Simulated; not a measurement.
Debugging a single point in a Gaussian basis of C₂H₆OSSn, SMILES [OH][SnH2][CH]1CS1 (Python API).

The cells in order, each with its output:

```python
import json
import warnings

import dft
import numpy as np

GEOMETRY = """
O    -2.41010    0.29470    1.31300
Sn   -1.08250   -0.72830    0.35960
C     0.72690    0.38630    0.29390
C     1.69050    0.10100   -0.84400
S     0.72590    1.68830   -1.00130
H    -2.44820    1.23300    0.84130
H    -0.79700   -2.23490    1.20920
H    -1.56790   -1.02780   -1.28440
H     1.29310    0.70310    1.27790
H     2.70550    0.21170   -0.62580
H     1.22910   -0.68410   -1.51880
"""
```

```python
warnings.simplefilter("ignore", dft.DeckWarning)
```

```python
mol = dft.Crystal.molecule()
for line in GEOMETRY.strip().splitlines():
    symbol, *xyz = line.split()
    mol = mol.atom(symbol, [float(v) for v in xyz])
```

```python
base = (
    mol.calculation()
    .basis(gaussian="def2-SVP")
    .correlation("ccsd")
    .charge(0.5)
    .forces()
)
done = base.run(threads=1)
rep = done.report

rep["n_occupied"], rep["n_virtual"]
```

    Traceback (most recent call last):
      File "<cell 4>", line 8, in <module>
        done = base.run(threads=1)
      ...
    dft.RefusalError: invalid value for `total_charge`: a molecule in open space takes a whole number

Why does it end like this?

The fault: a molecule's charge must be whole. The change:

```diff
--- before
+++ after
@@
     .correlation("ccsd")
-    .charge(0.5)
     .forces()
```

Run as a notebook:

(earlier cells as before)

**Cell 4**
```python
base = (
    mol.calculation()
    .basis(gaussian="def2-SVP")
    .correlation("ccsd")
    .forces()
)
done = base.run(threads=1)
rep = done.report

rep["n_occupied"], rep["n_virtual"]
```
Output:
```text
([20, 20], [84, 84])
```

**Cell 5**
```python
print("reference energy %16.6f eV" % rep["reference_energy_ev"])
print("total energy     %16.6f eV" % rep["free_energy_ev"])
print("occupied orbitals outside the frozen core (up, down):", rep["n_occupied"], " frozen:", rep["n_frozen"], " virtual:", rep["n_virtual"])
```
Output:
```text
reference energy    -20807.085380 eV
total energy        -20827.947144 eV
occupied orbitals outside the frozen core (up, down): [20, 20]  frozen: 12  virtual: [84, 84]
```

**Cell 6**
```python
parts = rep["correlation"]
for name in ("random_phase", "coupled_cluster", "perturbative"):
    if name in parts:
        print(f"{name:16s} {parts[name]['energy']['hartree']:12.7f} Ha")
if "second_order" in parts:
    pair = parts["second_order"]
    print(f"MP2 same spin {pair['same_spin']['hartree']:.7f} Ha, opposite spin {pair['opposite_spin']['hartree']:.7f} Ha")

symbols = [site.symbol for site in mol.cartesian_sites]
print("forces (eV/A)")
for symbol, f in zip(symbols, rep["forces_ev_ang"]):
    print(f"  {symbol:2s} {f[0]:9.4f} {f[1]:9.4f} {f[2]:9.4f}")
```
Output:
```text
coupled_cluster    -0.7666557 Ha
MP2 same spin -0.1796644 Ha, opposite spin -0.5394570 Ha
forces (eV/A)
  O    -1.1605    3.8912   -0.8876
  Sn    1.0517   -1.8483   -0.6865
  C     2.0832    0.8878    1.4229
  C    -4.5738   -0.1408   -0.3764
  S     0.6378   -0.4673    0.1100
  H    -0.0792   -2.9370    1.6889
  H    -0.2805    0.4845   -0.1496
  H     0.1135    0.0997    0.3388
  H    -1.3402   -0.5480   -1.7064
  H     2.0240   -0.1172   -0.0452
  H     1.5240    0.6955    0.2911
```

**Cell 7**
```python
charges = rep["charge_distribution"]
print("dipole moment", round(4.803205 * float(np.linalg.norm(charges["dipole_moment_e_ang"])), 3), "D")
print("Mulliken:", [(s, round(q, 3)) for s, q in zip(symbols, charges["mulliken_charges_e"])])
with open("c2h6ossn.json", "w") as handle:
    json.dump({k: rep[k] for k in ("free_energy_ev", "reference_energy_ev", "n_occupied", "n_virtual")}, handle, indent=1)
```
Output:
```text
dipole moment 1.727 D
Mulliken: [('O', -0.576), ('Sn', 0.941), ('C', -0.447), ('C', -0.029), ('S', -0.11), ('H', 0.222), ('H', -0.14), ('H', -0.147), ('H', 0.112), ('H', 0.082), ('H', 0.093)]
```

It writes `c2h6ossn.json`:
```json
{
 "free_energy_ev": -20827.94714381407,
 "reference_energy_ev": -20807.085380100325,
 "n_occupied": [
  20,
  20
 ],
 "n_virtual": [
  84,
  84
 ]
}
```

Caveats:
- Total energies depend on the basis set; only differences at equal settings carry meaning.
- The geometry is a force-field or estimated start, not a minimum of this method, and the basis set is short of its limit.
- def2 sets replace the cores of elements past krypton by effective core potentials.
- Wall time of the script: 39 s on 1 thread of INTEL(R) XEON(R) PLATINUM 8581C CPU @ 2.10GHz (Emerald Rapids), on a shared host, peak memory 0.91 GiB.
